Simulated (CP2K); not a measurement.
# MNDO run of C2H2AlCl (SMILES C#[C][AlH][Cl])

What is the energy difference between two shapes of C2H2AlCl at MNDO? 

Program for the calculation: CP2K 2026.2.

1 further run of the same task is left out (it didn't finish).

**1. The system as given**

The species is C2H2AlCl (6 atoms), meant as a singlet with charge 0. As SMILES, `C#[C][AlH][Cl]`. The shape comes from GFN2-xTB, which is rough for such elements, and wasn't checked as a minimum.

Bond lengths: C1–C2 1.211 Å, C2–Al3 1.941 Å, Al3–Cl4 2.020 Å, C1–H5 1.055 Å, Al3–H6 1.532 Å. Angles: C1–C2–Al3 179.7°, C2–Al3–Cl4 123.6°, C2–C1–H5 179.6°, C2–Al3–H6 118.4°, Cl4–Al3–H6 118.0°.

**2. The energy at MNDO**

molecule.xyz

```xyz
6

C      0.299680     0.948010    -1.631220
C      0.126410     0.375580    -0.577660
Al    -0.150850    -0.550110     1.105130
Cl    -1.152060    -2.297410     1.267140
H      0.455950     1.450310    -2.546080
H      0.420870     0.073620     2.382700
```

mol.inp

```
&GLOBAL
  PROJECT_NAME mol
  RUN_TYPE ENERGY
  PRINT_LEVEL MEDIUM
&END GLOBAL
&FORCE_EVAL
  METHOD QUICKSTEP
  &DFT
    &QS
      METHOD MNDO
      EPS_DEFAULT 1.0E-10
      &SE
        &COULOMB
          CUTOFF [angstrom] 50
          RC_RANGE [angstrom] 0
        &END COULOMB
        &EXCHANGE
          CUTOFF [angstrom] 50
          RC_RANGE [angstrom] 0
        &END EXCHANGE
      &END SE
    &END QS
    &POISSON
      PERIODIC NONE
      POISSON_SOLVER ANALYTIC
    &END POISSON
    &SCF
      SCF_GUESS ATOMIC
      EPS_SCF 1.0E-06
      MAX_SCF 40
      &OT
        MINIMIZER DIIS
        PRECONDITIONER FULL_ALL
      &END OT
      &OUTER_SCF
        EPS_SCF 1.0E-06
        MAX_SCF 10
      &END OUTER_SCF
    &END SCF
    &PRINT
      &MOMENTS
        PERIODIC F
        REFERENCE COM
        MAX_MOMENT 1
      &END MOMENTS
      &MO_CUBES
        NLUMO 3
        NHOMO -1
        WRITE_CUBE F
      &END MO_CUBES
      &HIRSHFELD OFF
      &END HIRSHFELD
    &END PRINT
  &END DFT
  &SUBSYS
    &CELL
      ABC 9.6 11.7 12.9
      PERIODIC NONE
    &END CELL
    &TOPOLOGY
      COORD_FILE_NAME molecule.xyz
      COORD_FILE_FORMAT XYZ
      &CENTER_COORDINATES
      &END CENTER_COORDINATES
    &END TOPOLOGY
  &END SUBSYS
&END FORCE_EVAL
```

Started as:

```
$ OMP_NUM_THREADS=1 cp2k.psmp -i mol.inp > mol.out 2>&1
```

The log of the run:

```text
CP2K| version string:                                       CP2K version 2026.2
 CP2K| Input file name                                                   mol.inp

 GLOBAL| Basis set file name                                           BASIS_SET
 GLOBAL| Potential file name                                           POTENTIAL
 GLOBAL| Coordinate file name                                       molecule.xyz
 GLOBAL| Method name                                                        CP2K
 GLOBAL| Project name                                                        mol
 GLOBAL| Run type                                                         ENERGY
 GLOBAL| FFT library                                                       FFTW3
 GLOBAL| Diagonalization library                                       ScaLAPACK
 GLOBAL| Global print level                                               MEDIUM
 GLOBAL| Total number of message passing processes                             1
 GLOBAL| Number of threads for this process                                    1
 GLOBAL| CPU model name                                 Intel(R) Xeon(R) 6975P-C

 CELL| Volume [angstrom^3]:                                          1448.928000
 CELL| Vector a [angstrom]:       9.600     0.000     0.000   |a| =     9.600000
 CELL| Vector b [angstrom]:       0.000    11.700     0.000   |b| =    11.700000
 CELL| Vector c [angstrom]:       0.000     0.000    12.900   |c| =    12.900000
 CELL| Angle (b,c), alpha [degree]:                                    90.000000
 CELL| Angle (a,c), beta  [degree]:                                    90.000000
 CELL| Angle (a,b), gamma [degree]:                                    90.000000
 CELL| Numerically orthorhombic:                                             YES
 CELL| Periodicity                                                          NONE

 GENERATE|  Preliminary Number of Bonds generated:                             0
 GENERATE|  Achieved consistency in connectivity generation.

                                   2008 - 2015

 SEMIEMPIRICAL|                             Coulomb Integral cutoff/taper values
 SEMIEMPIRICAL| Cutoff [a.u.]                                             94.486
 SEMIEMPIRICAL| Taper  [a.u.]                                             94.486
 SEMIEMPIRICAL| Range  [a.u.]                                              0.000

 SEMIEMPIRICAL|                            Exchange Integral cutoff/taper values
 SEMIEMPIRICAL| Cutoff [a.u.]                                             94.486
 SEMIEMPIRICAL| Taper  [a.u.]                                             94.486
 SEMIEMPIRICAL| Range  [a.u.]                                              0.000

 ATOMIC KIND INFORMATION

  1. Atomic kind: C                                     Number of atoms:       2

     Orbital Basis Set                                             Carbon_STO-6G

       Number of orbital shell sets:                                           2
       Number of orbital shells:                                               2
       Number of primitive Cartesian functions:                               12
       Number of Cartesian basis functions:                                    4
       Number of spherical basis functions:                                    4
       Norm type:                                                              2

     AE Potential information for                                         Carbon
       Gaussian exponent of the core charge distribution:               3.373250
       Electronic configuration (s p d ...):                       2   2   0   0

  2. Atomic kind: Al                                    Number of atoms:       1

     Orbital Basis Set                                          Aluminium_STO-6G

       Number of orbital shell sets:                                           2
       Number of orbital shells:                                               2
       Number of primitive Cartesian functions:                               12
       Number of Cartesian basis functions:                                    4
       Number of spherical basis functions:                                    4
       Norm type:                                                              2

     AE Potential information for                                      Aluminium
       Gaussian exponent of the core charge distribution:               1.436369
       Electronic configuration (s p d ...):                       2   1   0   0

  3. Atomic kind: Cl                                    Number of atoms:       1

     Orbital Basis Set                                           Chlorine_STO-6G

       Number of orbital shell sets:                                           2
       Number of orbital shells:                                               2
       Number of primitive Cartesian functions:                               12
       Number of Cartesian basis functions:                                    4
       Number of spherical basis functions:                                    4
       Norm type:                                                              2

     AE Potential information for                                       Chlorine
       Gaussian exponent of the core charge distribution:               2.040608
       Electronic configuration (s p d ...):                       2   5   0   0

  4. Atomic kind: H                                     Number of atoms:       2

     Orbital Basis Set                                           Hydrogen_STO-6G

       Number of orbital shell sets:                                           1
       Number of orbital shells:                                               1
       Number of primitive Cartesian functions:                                6
       Number of Cartesian basis functions:                                    1
       Number of spherical basis functions:                                    1
       Norm type:                                                              2

     AE Potential information for                                       Hydrogen
       Gaussian exponent of the core charge distribution:              12.500000
       Electronic configuration (s p d ...):                       1   0   0   0

 MOLECULE KIND INFORMATION

 All atoms are their own molecule, skipping detailed information

 TOTAL NUMBERS AND MAXIMUM NUMBERS

  Total number of            - Atomic kinds:                                   4
                             - Atoms:                                          6
                             - Shell sets:                                    10
                             - Shells:                                        10
                             - Primitive Cartesian functions:                 60
                             - Cartesian basis functions:                     18
                             - Spherical basis functions:                     18

  Maximum angular momentum of the orbital basis functions:                     1

 MODULE QUICKSTEP: ATOMIC COORDINATES IN ANGSTROM

   Atom Kind Element         X             Y             Z       Z(eff)     Mass
      1    1 C     6      5.447735      7.221560      4.900470   4.0000  12.0107
      2    1 C     6      5.274465      6.649130      5.954030   4.0000  12.0107
      3    2 Al   13      4.997205      5.723440      7.636820   3.0000  26.9815
      4    3 Cl   17      3.995995      3.976140      7.798830   7.0000  35.4530
      5    4 H     1      5.604005      7.723860      3.985610   1.0000   1.0079
      6    4 H     1      5.568925      6.347170      8.914390   1.0000   1.0079

 SCF PARAMETERS         Density guess:                                    ATOMIC
                        --------------------------------------------------------
                        max_scf:                                              40
                        max_scf_history:                                       0
                        max_diis:                                              4
                        --------------------------------------------------------
                        eps_scf:                                        1.00E-06
                        eps_scf_history:                                0.00E+00
                        eps_diis:                                       0.00E+00
                        eps_eigval:                                     1.00E-05
                        --------------------------------------------------------
                        level_shift [a.u.]:                             0.000000
                        --------------------------------------------------------
                        Outer loop SCF in use
                        No variables optimised in outer loop
                        eps_scf                                         1.00E-06
                        max_scf                                               10
                        No outer loop optimization
                        step_size                                       5.00E-01

 PW_GRID| Information for grid number                                          1
 PW_GRID| Cutoff [a.u.]                                                      1.0
 PW_GRID| spherical cutoff:                                                   NO
 PW_GRID|   Bounds   1             -4       4                Points:           9
 PW_GRID|   Bounds   2             -4       4                Points:           9
 PW_GRID|   Bounds   3             -6       5                Points:          12
 PW_GRID| Volume element (a.u.^3)   10.06         Volume (a.u.^3)      9777.8509
 PW_GRID| Grid span                                                    FULLSPACE

 POISSON| Solver                                                        ANALYTIC
 POISSON| Periodicity                                                       NONE

 Extrapolation method: initial_guess

 Number of electrons:                                                         20
 Number of occupied orbitals:                                                 10
 Number of molecular orbitals:                                                10

 Number of orbital functions:                                                 18
 Number of independent orbital functions:                                     18

 SCF WAVEFUNCTION OPTIMIZATION

  ----------------------------------- OT ---------------------------------------
  Minimizer      : DIIS                : direct inversion
                                         in the iterative subspace
                                         using   7 DIIS vectors
                                         safer DIIS on
  Preconditioner : FULL_ALL            : diagonalization, state selective
  Precond_solver : DEFAULT
  stepsize       :    0.15000000                  energy_gap     :    0.08000000
  eps_taylor     :   0.10000E-15                  max_taylor     :             4
  ----------------------------------- OT ---------------------------------------

  Step     Update method      Time    Convergence         Total energy    Change
  ------------------------------------------------------------------------------
     1 OT DIIS     0.15E+00    0.0     0.38088661       -22.1906434889 -2.22E+01
     2 OT DIIS     0.15E+00    0.0     0.38210550       -23.7072343042 -1.52E+00
     3 OT DIIS     0.15E+00    0.0     0.29824799       -24.4380895210 -7.31E-01
     4 OT DIIS     0.15E+00    0.0     0.20351375       -24.7352388829 -2.97E-01
     5 OT DIIS     0.15E+00    0.0     0.17586335       -24.9505866664 -2.15E-01
     6 OT DIIS     0.15E+00    0.0     0.08138048       -25.1467397839 -1.96E-01
     7 OT DIIS     0.15E+00    0.0     0.08111750       -25.1707143128 -2.40E-02
     8 OT DIIS     0.15E+00    0.0     0.04467957       -25.1933678271 -2.27E-02
     9 OT DIIS     0.15E+00    0.0     0.03025430       -25.2019357048 -8.57E-03
    10 OT DIIS     0.15E+00    0.0     0.02015371       -25.2074209246 -5.49E-03
    11 OT DIIS     0.15E+00    0.0     0.01199019       -25.2096213884 -2.20E-03
    12 OT DIIS     0.15E+00    0.0     0.00622420       -25.2104912339 -8.70E-04
    13 OT DIIS     0.15E+00    0.0     0.00297418       -25.2107918055 -3.01E-04
    14 OT DIIS     0.15E+00    0.0     0.00206777       -25.2108966235 -1.05E-04
    15 OT DIIS     0.15E+00    0.0     0.00254016       -25.2109375033 -4.09E-05
    16 OT DIIS     0.15E+00    0.0     0.00090397       -25.2109738662 -3.64E-05
    17 OT DIIS     0.15E+00    0.0     0.00102840       -25.2109841923 -1.03E-05
    18 OT DIIS     0.15E+00    0.0     0.00067718       -25.2109900567 -5.86E-06
    19 OT DIIS     0.15E+00    0.0     0.00052720       -25.2109927273 -2.67E-06
    20 OT DIIS     0.15E+00    0.0     0.00047682       -25.2109946038 -1.88E-06
    21 OT DIIS     0.15E+00    0.0     0.00025954       -25.2109962390 -1.64E-06
    22 OT DIIS     0.15E+00    0.0     0.00018587       -25.2109972730 -1.03E-06
    23 OT DIIS     0.15E+00    0.0     0.00017942       -25.2109978335 -5.60E-07
    24 OT DIIS     0.15E+00    0.0     0.00015951       -25.2109981564 -3.23E-07
    25 OT DIIS     0.15E+00    0.0     0.00011355       -25.2109985034 -3.47E-07
    26 OT DIIS     0.15E+00    0.0     0.00010357       -25.2109986765 -1.73E-07
    27 OT DIIS     0.15E+00    0.0     0.00009312       -25.2109987865 -1.10E-07
    28 OT DIIS     0.15E+00    0.0     0.00007797       -25.2109988610 -7.45E-08
    29 OT DIIS     0.15E+00    0.0     0.00005055       -25.2109989026 -4.16E-08
    30 OT DIIS     0.15E+00    0.0     0.00003478       -25.2109989370 -3.44E-08
    31 OT DIIS     0.15E+00    0.0     0.00002961       -25.2109989544 -1.74E-08
    32 OT DIIS     0.15E+00    0.0     0.00003067       -25.2109989604 -6.02E-09
    33 OT DIIS     0.15E+00    0.0     0.00002059       -25.2109989674 -7.04E-09
    34 OT DIIS     0.15E+00    0.0     0.00001651       -25.2109989702 -2.79E-09
    35 OT DIIS     0.15E+00    0.0     0.00001641       -25.2109989724 -2.16E-09
    36 OT DIIS     0.15E+00    0.0     0.00001317       -25.2109989740 -1.65E-09
    37 OT DIIS     0.15E+00    0.0     0.00001117       -25.2109989746 -5.48E-10
    38 OT DIIS     0.15E+00    0.0     0.00000727       -25.2109989758 -1.19E-09
    39 OT DIIS     0.15E+00    0.0     0.00000641       -25.2109989764 -6.63E-10
    40 OT DIIS     0.15E+00    0.0     0.00000666       -25.2109989768 -3.81E-10

  Leaving inner SCF loop after reaching    40 steps.

  Core-core repulsion energy [eV]:                            775.20616992925068
  Core Hamiltonian energy [eV]:                             -1114.99162306056542
  Two-electron integral energy [eV]:                         -692.48143486777906
  Electronic energy [eV]:                                   -1461.23234049445500

  Total energy [eV]:                                         -686.02617056520432

  Atomic reference energy [eV]:                               686.45933578800293
  Heat of formation [kcal/mol]:                                 9.98902813089059

  outer SCF iter =    1 RMS gradient =   0.67E-05 energy =        -25.2109989768

  ----------------------------------- OT ---------------------------------------
  Minimizer      : DIIS                : direct inversion
                                         in the iterative subspace
                                         using   7 DIIS vectors
                                         safer DIIS on
  Preconditioner : FULL_ALL            : diagonalization, state selective
  Precond_solver : DEFAULT
  stepsize       :    0.15000000                  energy_gap     :    0.08000000
  eps_taylor     :   0.10000E-15                  max_taylor     :             4
  ----------------------------------- OT ---------------------------------------

  Step     Update method      Time    Convergence         Total energy    Change
  ------------------------------------------------------------------------------
     1 OT DIIS     0.15E+00    0.0     0.00000612       -25.2109989772 -4.09E-10
     2 OT DIIS     0.15E+00    0.0     0.00000391       -25.2109989780 -8.25E-10
     3 OT DIIS     0.15E+00    0.0     0.00000092       -25.2109989786 -5.92E-10

  *** SCF run converged in     3 steps ***

  Core-core repulsion energy [eV]:                            775.20616992925068
  Core Hamiltonian energy [eV]:                             -1114.99073257585519
  Two-electron integral energy [eV]:                         -692.48321593653816
  Electronic energy [eV]:                                   -1461.23234054412433

  Total energy [eV]:                                         -686.02617061487365

  Atomic reference energy [eV]:                               686.45933578800293
  Heat of formation [kcal/mol]:                                 9.98902698548925

  outer SCF iter =    2 RMS gradient =   0.92E-06 energy =        -25.2109989786
  outer SCF loop converged in   2 iterations or   43 steps

 POPULATION ANALYSIS

  # Atom   Element   Kind        Atomic population                    Net charge
       1      C         1                 4.143554                     -0.143554
       2      C         1                 4.358826                     -0.358826
       3      Al        2                 2.059413                      0.940587
       4      Cl        3                 7.361794                     -0.361794
       5      H         4                 0.853354                      0.146646
       6      H         4                 1.223060                     -0.223060
 # Total charge                          20.000000                      0.000000

 SE_DIPOLE| Dipole type                                             non-periodic
 SE_DIPOLE| Moment [a.u.]          -0.25995763      -0.48722636       0.17021780
 SE_DIPOLE| Moment [Debye]         -0.66074632      -1.23840575       0.43265044
 SE_DIPOLE| Derivative [a.u.]       0.00000000       0.00000000       0.00000000

 *** WARNING in qs_scf_post_se.F:140 :: Printing of MO cube files not ***
 *** implemented for Semi-Empirical method.                           ***

 ENERGY| Total FORCE_EVAL ( QS ) energy [hartree]            -25.210998978634557

 MEMORY| Estimated peak process memory [MiB]                                 188

 -------------------------------------------------------------------------------
 ----                             MULTIGRID INFO                            ----
 -------------------------------------------------------------------------------
 total grid count     :          1806              cutoff [a.u.]            1.00

 -------------------------------------------------------------------------------
 -                                                                             -
 -                                T I M I N G                                  -
 -                                                                             -
 -------------------------------------------------------------------------------
 SUBROUTINE                       CALLS  ASD         SELF TIME        TOTAL TIME
                                MAXIMUM       AVERAGE  MAXIMUM  AVERAGE  MAXIMUM
 CP2K                                 1  1.0    0.003    0.003    0.221    0.221
 qs_energies                          1  2.0    0.000    0.000    0.214    0.214
 scf_env_do_scf                       1  3.0    0.000    0.000    0.212    0.212
 scf_env_do_scf_inner_loop           43  4.0    0.001    0.001    0.206    0.206
 qs_scf_new_mos                      43  5.0    0.000    0.000    0.188    0.188
 qs_scf_loop_do_ot                   43  6.0    0.000    0.000    0.188    0.188
 ot_scf_mini                         43  7.0    0.000    0.000    0.180    0.180
 dbcsr_multiply_generic             937 10.3    0.010    0.010    0.163    0.163
 ot_mini                             43  8.0    0.000    0.000    0.121    0.121
 qs_ot_get_derivative                43  9.0    0.000    0.000    0.096    0.096
 make_m2s                          1874 11.3    0.005    0.005    0.083    0.083
 qs_ot_get_derivative_diag           39 10.0    0.000    0.000    0.070    0.070
 make_images                       1874 12.3    0.012    0.012    0.051    0.051
 qs_ot_get_p                         45  7.9    0.000    0.000    0.044    0.044
 multiply_cannon                    937 11.3    0.017    0.017    0.034    0.034
 -------------------------------------------------------------------------------

 -------------------------------------------------------------------------------
```

Wall time 1 s (1 thread of Intel Xeon 6975P-C (Granite Rapids), shared host); peak memory 0.18 GiB.

[end of part 1 of 2]
